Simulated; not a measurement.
# SrLi: one candidate structure, part 3 of 3

Aim: relax SrLi from this start, nickel arsenide type (P6_3/mmc, No. 194), and see where it ends.

DFT PBE, scalar-relativistic, plane waves, PAW.

**4. Full relaxation (candidate A)**

Input file input.yaml:

```yaml
crystal:
  lattice:
    - [4.0433678817, 0.0, 0.0]
    - [-2.0216839409, 3.5016593024, 0.0]
    - [0.0, 0.0, 11.4953283524]
  atoms:
    - { symbol: Li, position: [0.3333333333, 0.6666666667, 0.25] }
    - { symbol: Li, position: [0.6666666667, 0.3333333333, 0.75] }
    - { symbol: Sr, position: [0.0, 0.0, 0.0] }
    - { symbol: Sr, position: [0.0, 0.0, 0.5] }
basis:
  ecutwfc: 420
kpoints:
  mp_grid: { grid: [12, 12, 4] }
hamiltonian:
  xc: pbe
scf:
  occupations: { method: gaussian, width: 0.1 }
output:
  forces: true
  stress: true
  eigenvalues: true
relax:
  adjacent_minimum: "off"
  f_tol: 0.01
  max_steps: 80
  cell: { stress_tol: 0.05 }
```

Command:

```bash
dft run input.yaml --threads 1 --pin off --max-ram 2560MiB --backend cpu --events-out ev --progress --plain --runs-dir out
```

Standard output, shortened:

```text
Warning: RAYON_NUM_THREADS=1 ignored (pool sized by the plan → 1); use --threads N
[...]
Pseudopotentials: kind: paw
Pseudopotential: Li, paw, valence charge 3, recommended cutoff 420 eV (normal), Li.paw
Pseudopotential: Sr, paw, valence charge 10, recommended cutoff 420 eV (normal), Sr.paw
Functional definition: PBE
[...]
Crystal: 4 atoms, lattice volume = 162.757 Å³
[...]
  cell:  # Å, volume = 161.9082 Å³
    - [4.095404446583345, 2.923910658387355e-11, 0.0]
    - [-2.047702223316994, 3.5467242894983064, 0.0]
    - [0.0, 0.0, 11.1466574842241]
  atoms:
    - { symbol: Li, position: [0.3333333333333333, 0.6666666666666666, 0.25] }
    - { symbol: Li, position: [0.6666666666666665, 0.3333333333333333, 0.75] }
    - { symbol: Sr, position: [-1.0183168550445928e-34, -9.166749141372552e-36, 0.0] }
    - { symbol: Sr, position: [-1.8040719619224243e-34, -2.9333597254929936e-34, 0.5] }
```

Run time: 34 s. Hardware: 1 thread of Arm Neoverse V1, shared host; peak memory 0.46 GiB.

Relaxation path:

```csv
step,E - E(step 1) (eV/cell),largest force component (eV/Å),pressure (GPa),volume (Å³)
1,0.0000,0.0000,-0.01,162.76
2,-0.0036,0.0000,0.01,162.37
3,-0.0080,0.0000,0.02,161.91
4,-0.0080,0.0000,0.02,161.91
```

Step 1 is the start. Step 4 repeats the geometry before it on a plane-wave basis chosen anew for that cell, so its energy need not be comparable with the rows above.

|  | before | after | change |
| --- | --- | --- | --- |
| a (Å) | 4.043 | 4.095 | +1.3 % |
| b (Å) | 4.043 | 4.095 | +1.3 % |
| c (Å) | 11.495 | 11.147 | -3.0 % |
| volume (Å³/atom) | 40.69 | 40.48 | -0.5 % |
| shortest distance (Å) | 3.703 | 3.655 | -1.3 % |
| space group (0.01 Å) | P6_3/mmc | P6_3/mmc | same |

Forces and stress were held to the start's 24 operations: a distortion of lower symmetry was not tested.

**5. What came out**

The summary covers parts 1 to 3.

Formation energies count from the elements, computed with the same settings in runs not shown here.

Rows marked E are candidates relaxed earlier by the same steps.

```
candidate                                     start  space group at the end  atoms  volume (Å³/atom)  energy above the lowest (meV/atom)  gap on the mesh (eV)  formation energy (eV/atom)
        A  nickel arsenide type (P6_3/mmc, No. 194)                P6_3/mmc      4             40.48                                 0.0                  0.00                      +0.147
       E1                  FeO type (R-3m, No. 166)                    R-3m      2             40.82                                10.1                  0.00                      +0.157
```

The lowest is A, in P6_3/mmc; E1 follows 10 meV/atom higher. The ranking holds among these candidates alone. The lowest formation energy here, +0.15 eV/atom, is positive, so the elements lie lower than the structures tried; another structure of the compound can lie lower.
